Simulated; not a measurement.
# WH (octet): inputs that go wrong

4 inputs are run for WH (octet) as typed; the log has to tell whether the result can be used and what must change.

Computed with an electronic-structure code, Gaussian basis. Level: the settings change from run to run.

15 further runs of the same task are left out: 2 for a known fault of the program, 3 that didn't finish, 10 set aside as unsound or not needed.

## Step 1: What is computed

The geometry is a PBE0/def2-TZVP stationary point (not a proven minimum) of the parent state, kept for this charge and spin. No spin-orbit coupling is included. Elements past krypton take def2 core potentials.

2 atoms, charge 0, spin multiplicity 8.

Atoms are counted from 1 here; the program's logs count them from 0.

Bond lengths: W1–H2 1.713 Å.

## Step 2: Attempt 1

The input, in.yaml:

```yaml
crystal:
  periodic: [false, false, false]
  atoms:
    - {symbol: W, position_ang: [0.000000, 0.000000, 0.000000]}
    - {symbol: H, position_ang: [0.000000, 0.000000, 1.712600]}
basis:
  gaussian: {orbitals: def2-SVP}
magnetization: {spin_polarized: false, initial_magnetization: 7}
correlation: {method: fic_mrcisd_q, electrons: outside_noble_gas}
accuracy: high
output: {forces: true}
```

The run is started by

```bash
$ dft run in.yaml --threads 1 --pin off --events-out ev --progress --plain --max-ram 2393MiB
```

The program printed:

```text
Error: this correlation method needs an active space: name one as the reference
```

It took 0.03 s on 1 thread of AMD EPYC, shared host.

Diagnosis: The run was refused. This method needs an active space and has none. Cure: add an active_space block.

## Step 3: Attempt 2

The input, in.yaml:

```yaml
crystal:
  periodic: [false, false, false]
  atoms:
    - {symbol: W, position_ang: [0.000000, 0.000000, 0.000000]}
    - {symbol: H, position_ang: [0.000000, 0.000000, 1.712600]}
basis:
  gaussian: {orbitals: def2-SVP}
correlation: {method: fic_mrcisd_q, electrons: outside_noble_gas, active_space: {window: {electrons: 9, orbitals: 9}}}
accuracy: high
scf: {lower_state_search: off}
magnetization: {spin_polarized: true, initial_magnetization: 7}
```

Same command.

The program printed:

```text
Error: invalid value for `correlation.active_space`: it starts from restricted Hartree–Fock orbitals; set hamiltonian.xc: hf without magnetization.spin_polarized
```

Wall time 0.04 s (1 thread of AMD EPYC, shared host).

**Diagnosis.** The run was refused. An active space is asked on unrestricted orbitals. Fix: drop spin_polarized: true.

## Step 4: Attempt 3

The input, in.yaml:

```yaml
crystal:
  periodic: [false, false, false]
  atoms:
    - {symbol: W, position_ang: [0.000000, 0.000000, 0.000000]}
    - {symbol: H, position_ang: [0.000000, 0.000000, 1.712600]}
basis:
  gaussian: {orbitals: def2-SVPD}
magnetization: {spin_polarized: false, initial_magnetization: 7}
hamiltonian: {xc: pbe}
correlation: {method: fic_mrcisd_q, electrons: outside_noble_gas, active_space: {window: {electrons: 9, orbitals: 9}}}
```

Same command.

The program printed:

```text
Error: invalid value for `correlation.active_space`: it starts from restricted Hartree–Fock orbitals; set hamiltonian.xc: hf without magnetization.spin_polarized
```

It took 0.06 s on 1 thread of AMD EPYC, shared host.

Diagnosis: The run was refused. An active space is asked on a functional's orbitals. Fix: start from Hartree-Fock.

## Step 5: Attempt 4

The input, in.yaml:

```yaml
crystal:
  periodic: [false, false, false]
  atoms:
    - {symbol: W, position_ang: [0.000000, 0.000000, 0.000000]}
    - {symbol: H, position_ang: [0.000000, 0.000000, 1.712600]}
basis:
  gaussian: {orbitals: def2-mTZVP}
magnetization: {spin_polarized: false, initial_magnetization: 7}
correlation: {method: fic_mrcisd_q, electrons: outside_noble_gas, active_space: {window: {electrons: 9, orbitals: 9}, places: [1, 2]}}
scf: {lower_state_search: off}
```

Launched as before.

The program printed:

```text
Error: invalid value for `correlation.active_space`: name one of window, places and ras
```

Wall time 0.03 s (1 thread of AMD EPYC, shared host).

What is wrong: The run was refused. The active space is defined twice. To mend it, keep one definition.

## Step 6: Summary

| attempt | level | ended | cause | time |
| --- | --- | --- | --- | --- |
| 1 | 'fic_mrcisd_q'/def2-SVP | refused | this method needs an active space and has none | 0.03 s |
| 2 | MRCISD+Q(9,9)/def2-SVP | refused | an active space is asked on unrestricted orbitals | 0.04 s |
| 3 | MRCISD+Q(9,9)/def2-SVPD | refused | an active space is asked on a functional's orbitals | 0.06 s |
| 4 | MRCISD+Q(9,9)/def2-mTZVP | refused | the active space is defined twice | 0.03 s |

4 refused.
